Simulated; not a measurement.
# In2SbAs: how the settings move a single-point run

Question: which choices in the input matter for In2SbAs? The cell is built on a prototype (ordering on wurtzite) and needn't be the phase found in nature.

Method: reference: DFT, PBE, plane waves, PAW.

1 further run of the same task is left out (it didn't finish).

### Step 1. Starting point

Symmetry: P3m1, No. 156, trigonal system. Conventional cell: a = 4.470 Å, b = 4.470 Å, c = 7.360 Å, α = 90.00°, β = 90.00°, γ = 120.00°. As (site symmetry 3m) is surrounded by 4 In at 2.65 to 2.71 Å. Sb (site symmetry 3m) is surrounded by 4 In at 2.79 to 2.84 Å. Around In (site symmetry 3m) lie 1 As at 2.65 Å and 3 Sb at 2.79 Å. Around In (site symmetry 3m) lie 3 As at 2.71 Å and 1 Sb at 2.84 Å.

As a file:

```
As Sb In
1.0
     4.47019    0.00000    0.00000
    -2.23510    3.87130    0.00000
     0.00000    0.00000    7.36001
As Sb In
1 1 2
Direct
  0.66667 0.33333 0.00088
  0.33333 0.66667 0.49751
  0.66667 0.33333 0.64038
  0.33333 0.66667 0.11123
```

### Step 2. Baseline

The input, input.yaml:

```yaml
crystal:
  lattice:
    - [4.4701911396, 0.0, 0.0]
    - [-2.2350955698, 3.8712990867, 0.0]
    - [0.0, 0.0, 7.3600104585]
  atoms:
    - { symbol: As, position: [0.6666666667, 0.3333333333, 0.0008839945] }
    - { symbol: Sb, position: [0.3333333333, 0.6666666667, 0.4975098338] }
    - { symbol: In, position: [0.6666666667, 0.3333333333, 0.6403791116] }
    - { symbol: In, position: [0.3333333333, 0.6666666667, 0.1112270602] }
kpoints:
  mp_grid: { grid: [6, 6, 2] }
hamiltonian:
  xc: pbe
scf:
  occupations: { method: fermi_dirac, width: 0.02 }
  n_extra_bands: 5
output:
  forces: true
  stress: true
  eigenvalues: true
  write_density: true
  write_potential: true
  elf: true
  volumetric_format: npy
```

The run is started by

```bash
$ dft run input.yaml --threads 4 --pin off --max-ram 3686MiB --backend cpu --events-out ev --progress --plain --runs-dir out
```

What it wrote, cut to the lines that bear on the results:

```text
Warning: RAYON_NUM_THREADS=4 ignored (pool sized by the plan → 4); use --threads N
scf.n_extra_bands = 5 over 28 filled bands (N_el = 56.0): the run solves 33 bands
[...]
Pseudopotentials: kind: paw
Pseudopotential: As, paw, valence charge 15, recommended cutoff 420 eV (normal), As.paw
Pseudopotential: Sb, paw, valence charge 15, recommended cutoff 420 eV (normal), Sb.paw
Pseudopotential: In, paw, valence charge 13, recommended cutoff 420 eV (normal), In.paw
Functional definition: PBE
[...]
Crystal: 4 atoms, lattice volume = 127.368 Å³
Basis set: ecut = 420 eV, 2539 PW (Γ), exchange–correlation on 60×60×100 points (8 copies of the dense FFT grid, shifted against one another)
Bands: 33, of which v1, the nominal top of the filled ones, is band 28 counted from 1 (27 counted from 0)
Symmetry: 6 space group operations
Space group: P3m1 (ITA 156), of the structure as read, at distance tolerance 5.0e-5 Å
k-points: 14 of 72 (time reversal used)
[...]
SCF iter   1: F=—  HF=-22536.909647 eV  |F-HF|=—  |Δ(HF+E_count)|=         —  Δρ=2.15e-3  dr2=1.70e-2  ethr=1.77e-3  ⟨swp⟩=7.4  Hψ=1998  notcnv=0
[...]
SCF iter   7: F=-22536.901971 eV  HF=-22536.901971 eV  |F-HF|=1.47e-8  |Δ(HF+E_count)|=   2.99e-7  Δρ=3.39e-6  dr2=1.42e-8  ethr=1.79e-10  ⟨swp⟩=13.4  Hψ=3762  notcnv=0
[...]
SCF converged after 7 iterations
Free energy (F): -22536.901971 eV
[...]
E sigma→0 (E₀):  -22536.901585 eV
Entropy (-TS):   -0.000770 eV (-0.193 meV/atom)
Fermi energy:    7.389345 eV
[...]
--- Forces (eV/Å), atoms counted from 1 ---
  atom   1  As     0.00000000     0.00000000     0.03772467
  atom   2  Sb     0.00000000    -0.00000000    -0.07067919
  atom   3  In     0.00000000     0.00000000     0.03466237
  atom   4  In     0.00000000    -0.00000000    -0.00169971
[...]
--- Stress (GPa, compression-positive) ---
        1.688583       0.000000       0.000000
        0.000000       1.688583      -0.000000
        0.000000      -0.000000       1.591261
  P = ⅓ Tr σ = 1.6561 GPa (16.561 kbar)
--- Band table (eV; the first three rows and the last of 14) ---
[...]
```

Wall time 4.2 s (4 threads of Arm Neoverse N1, shared host); peak memory 0.51 GiB.

### Step 3. Variant: preconditioner kerker

Changes to input.yaml since step 2:

```diff
@@ -17,2 +17,3 @@
   n_extra_bands: 5
+  mixing: { preconditioner: kerker }
 output:
@@ -21,5 +22 @@
   eigenvalues: true
-  write_density: true
-  write_potential: true
-  elf: true
-  volumetric_format: npy
```

The run is started by

```bash
$ dft run input.yaml --threads 4 --pin off --max-ram 3686MiB --backend cpu --events-out ev --progress --plain --runs-dir out
```

What it wrote, cut to the lines that bear on the results:

```text
Warning: RAYON_NUM_THREADS=4 ignored (pool sized by the plan → 4); use --threads N
scf.n_extra_bands = 5 over 28 filled bands (N_el = 56.0): the run solves 33 bands
[...]
Pseudopotentials: kind: paw
Pseudopotential: As, paw, valence charge 15, recommended cutoff 420 eV (normal), As.paw
Pseudopotential: Sb, paw, valence charge 15, recommended cutoff 420 eV (normal), Sb.paw
Pseudopotential: In, paw, valence charge 13, recommended cutoff 420 eV (normal), In.paw
Functional definition: PBE
[...]
Crystal: 4 atoms, lattice volume = 127.368 Å³
Basis set: ecut = 420 eV, 2539 PW (Γ), exchange–correlation on 60×60×100 points (8 copies of the dense FFT grid, shifted against one another)
Bands: 33, of which v1, the nominal top of the filled ones, is band 28 counted from 1 (27 counted from 0)
Symmetry: 6 space group operations
Space group: P3m1 (ITA 156), of the structure as read, at distance tolerance 5.0e-5 Å
k-points: 14 of 72 (time reversal used)
[...]
SCF iter   1: F=—  HF=-22536.909647 eV  |F-HF|=—  |Δ(HF+E_count)|=         —  Δρ=2.15e-3  dr2=1.70e-2  ethr=1.77e-3  ⟨swp⟩=7.4  Hψ=1998  notcnv=0
[...]
SCF iter   9: F=-22536.901970 eV  HF=-22536.901970 eV  |F-HF|=5.29e-8  |Δ(HF+E_count)|=   6.34e-7  Δρ=5.47e-6  dr2=8.49e-8  ethr=1.79e-10  ⟨swp⟩=7.6  Hψ=2284  notcnv=0
[...]
SCF converged after 9 iterations
Free energy (F): -22536.901970 eV
[...]
E sigma→0 (E₀):  -22536.901585 eV
Entropy (-TS):   -0.000770 eV (-0.193 meV/atom)
Fermi energy:    7.389154 eV
[...]
--- Forces (eV/Å), atoms counted from 1 ---
  atom   1  As     0.00000000     0.00000000     0.03777786
  atom   2  Sb     0.00000000    -0.00000000    -0.07073205
  atom   3  In     0.00000000     0.00000000     0.03471612
  atom   4  In     0.00000000    -0.00000000    -0.00178227
[...]
--- Stress (GPa, compression-positive) ---
        1.688782       0.000000       0.000000
        0.000000       1.688782      -0.000000
        0.000000       0.000000       1.591488
  P = ⅓ Tr σ = 1.6564 GPa (16.564 kbar)
--- Band table (eV; the first three rows and the last of 14) ---
[...]
```

Run time: 3.5 s. Hardware: 4 threads of Arm Neoverse N1, shared host; peak memory 0.49 GiB.

With the changed mixing the energy agrees within 0.5 meV/atom.

### Step 4. A further run, with the input changed

Changes to input.yaml since step 2:

```diff
@@ -15,3 +15,3 @@
 scf:
-  occupations: { method: fermi_dirac, width: 0.02 }
+  occupations: { method: fixed }
   n_extra_bands: 5
@@ -21,5 +21 @@
   eigenvalues: true
-  write_density: true
-  write_potential: true
-  elf: true
-  volumetric_format: npy
```

The run is started by

```bash
$ dft run input.yaml --threads 4 --pin off --max-ram 3686MiB --backend cpu --events-out ev --progress --plain --runs-dir out
```

What it wrote, cut to the lines that bear on the results:

```text
Warning: RAYON_NUM_THREADS=4 ignored (pool sized by the plan → 4); use --threads N
scf.n_extra_bands = 5 over 28 filled bands (N_el = 56.0): the run solves 33 bands
[...]
Pseudopotentials: kind: paw
Pseudopotential: As, paw, valence charge 15, recommended cutoff 420 eV (normal), As.paw
Pseudopotential: Sb, paw, valence charge 15, recommended cutoff 420 eV (normal), Sb.paw
Pseudopotential: In, paw, valence charge 13, recommended cutoff 420 eV (normal), In.paw
Functional definition: PBE
[...]
Crystal: 4 atoms, lattice volume = 127.368 Å³
Basis set: ecut = 420 eV, 2539 PW (Γ), exchange–correlation on 60×60×100 points (8 copies of the dense FFT grid, shifted against one another)
Bands: 33, of which v1, the nominal top of the filled ones, is band 28 counted from 1 (27 counted from 0)
Symmetry: 6 space group operations
Space group: P3m1 (ITA 156), of the structure as read, at distance tolerance 5.0e-5 Å
k-points: 14 of 72 (time reversal used)
[...]
SCF iter   1: F=—  HF=-22536.908912 eV  |F-HF|=—  |Δ(HF+E_count)|=         —  Δρ=2.15e-3  dr2=1.71e-2  ethr=1.77e-3  ⟨swp⟩=5.0  Hψ=1605  notcnv=0  defer=41
[...]
SCF iter   7: F=-22536.901200 eV  HF=-22536.901200 eV  |F-HF|=7.05e-8  |Δ(HF+E_count)|=   6.98e-8  Δρ=4.39e-6  dr2=2.57e-8  ethr=1.79e-10  ⟨swp⟩=11.4  Hψ=2565  notcnv=0
WARN: a fill by count may have filled part of one level: at k-index 0 the highest filled band, 7.389330 eV, and the lowest empty band, 7.389330 eV, stand 4.352e-14 eV apart, within the solve's uncertainty, 3.162e-4 eV. If they are one level, whatever splits it, however little, can move [...]
SCF converged after 7 iterations
Free energy (F): -22536.901200 eV
[...]
E sigma→0 (E₀):  -22536.901200 eV
Fermi energy:    7.389330 eV
[...]
--- Forces (eV/Å), atoms counted from 1 ---
  atom   1  As     0.00000000     0.00000000     0.03773166
  atom   2  Sb     0.00000000    -0.00000000    -0.07069747
  atom   3  In     0.00000000     0.00000000     0.03465601
  atom   4  In     0.00000000    -0.00000000    -0.00169605
[...]
--- Stress (GPa, compression-positive) ---
        1.688472       0.000000       0.000000
        0.000000       1.688472       0.000000
        0.000000       0.000000       1.591127
  P = ⅓ Tr σ = 1.6560 GPa (16.560 kbar)
--- Band table (eV; the first three rows and the last of 14) ---
[...]
```

Wall time 3.5 s (4 threads of Arm Neoverse N1, shared host); peak memory 0.5 GiB.

### Step 5. A look at that input

The run converged and reported no error, with warnings (unresolved pair at count). Its log warns: «a fill by count may have filled part of one level: at k-index 0 the highest filled band, 7.389330 eV, and the lowest empty band, 7.389330 eV, stand 4.352e-14 eV apart ...»

The suspect setting: scf.occupations.method is fixed; scf.occupations.width is missing. The risk: fixed occupations where they can't hold. The run converged, but that does not make its result sound.

The way back: set scf.occupations.method to fermi_dirac and scf.occupations.width to 0.02.

Changing the smearing leaves the energy as it was (+0.1 meV/atom).

### Step 6. Changed: preconditioner resta

Changes to input.yaml since step 2:

```diff
@@ -17,2 +17,3 @@
   n_extra_bands: 5
+  mixing: { preconditioner: resta }
 output:
@@ -21,5 +22 @@
   eigenvalues: true
-  write_density: true
-  write_potential: true
-  elf: true
-  volumetric_format: npy
```

The run is started by

```bash
$ dft run input.yaml --threads 4 --pin off --max-ram 3686MiB --backend cpu --events-out ev --progress --plain --runs-dir out
```

What it wrote, cut to the lines that bear on the results:

```text
Warning: RAYON_NUM_THREADS=4 ignored (pool sized by the plan → 4); use --threads N
scf.n_extra_bands = 5 over 28 filled bands (N_el = 56.0): the run solves 33 bands
[...]
Pseudopotentials: kind: paw
Pseudopotential: As, paw, valence charge 15, recommended cutoff 420 eV (normal), As.paw
Pseudopotential: Sb, paw, valence charge 15, recommended cutoff 420 eV (normal), Sb.paw
Pseudopotential: In, paw, valence charge 13, recommended cutoff 420 eV (normal), In.paw
Functional definition: PBE
[...]
Crystal: 4 atoms, lattice volume = 127.368 Å³
Basis set: ecut = 420 eV, 2539 PW (Γ), exchange–correlation on 60×60×100 points (8 copies of the dense FFT grid, shifted against one another)
Bands: 33, of which v1, the nominal top of the filled ones, is band 28 counted from 1 (27 counted from 0)
Symmetry: 6 space group operations
Space group: P3m1 (ITA 156), of the structure as read, at distance tolerance 5.0e-5 Å
k-points: 14 of 72 (time reversal used)
[...]
SCF iter   1: F=—  HF=-22536.909647 eV  |F-HF|=—  |Δ(HF+E_count)|=         —  Δρ=2.15e-3  dr2=1.70e-2  ethr=1.77e-3  ⟨swp⟩=7.4  Hψ=1998  notcnv=0
[...]
SCF iter   8: F=-22536.901971 eV  HF=-22536.901971 eV  |F-HF|=6.16e-9  |Δ(HF+E_count)|=   1.10e-7  Δρ=5.20e-6  dr2=3.37e-8  ethr=1.79e-10  ⟨swp⟩=7.2  Hψ=2265  notcnv=0
[...]
SCF converged after 8 iterations
Free energy (F): -22536.901971 eV
[...]
E sigma→0 (E₀):  -22536.901585 eV
Entropy (-TS):   -0.000770 eV (-0.193 meV/atom)
Fermi energy:    7.389283 eV
[...]
--- Forces (eV/Å), atoms counted from 1 ---
  atom   1  As     0.00000000     0.00000000     0.03772361
  atom   2  Sb     0.00000000    -0.00000000    -0.07070083
  atom   3  In     0.00000000     0.00000000     0.03466305
  atom   4  In     0.00000000    -0.00000000    -0.00170362
[...]
--- Stress (GPa, compression-positive) ---
        1.688531       0.000000       0.000000
        0.000000       1.688531      -0.000000
        0.000000      -0.000000       1.591181
  P = ⅓ Tr σ = 1.6561 GPa (16.561 kbar)
--- Band table (eV; the first three rows and the last of 14) ---
[...]
```

Wall time 3.4 s (4 threads of Arm Neoverse N1, shared host); peak memory 0.49 GiB.

The changed mixing doesn't alter the result here (within 0.5 meV/atom).

[end of part 1 of 2]
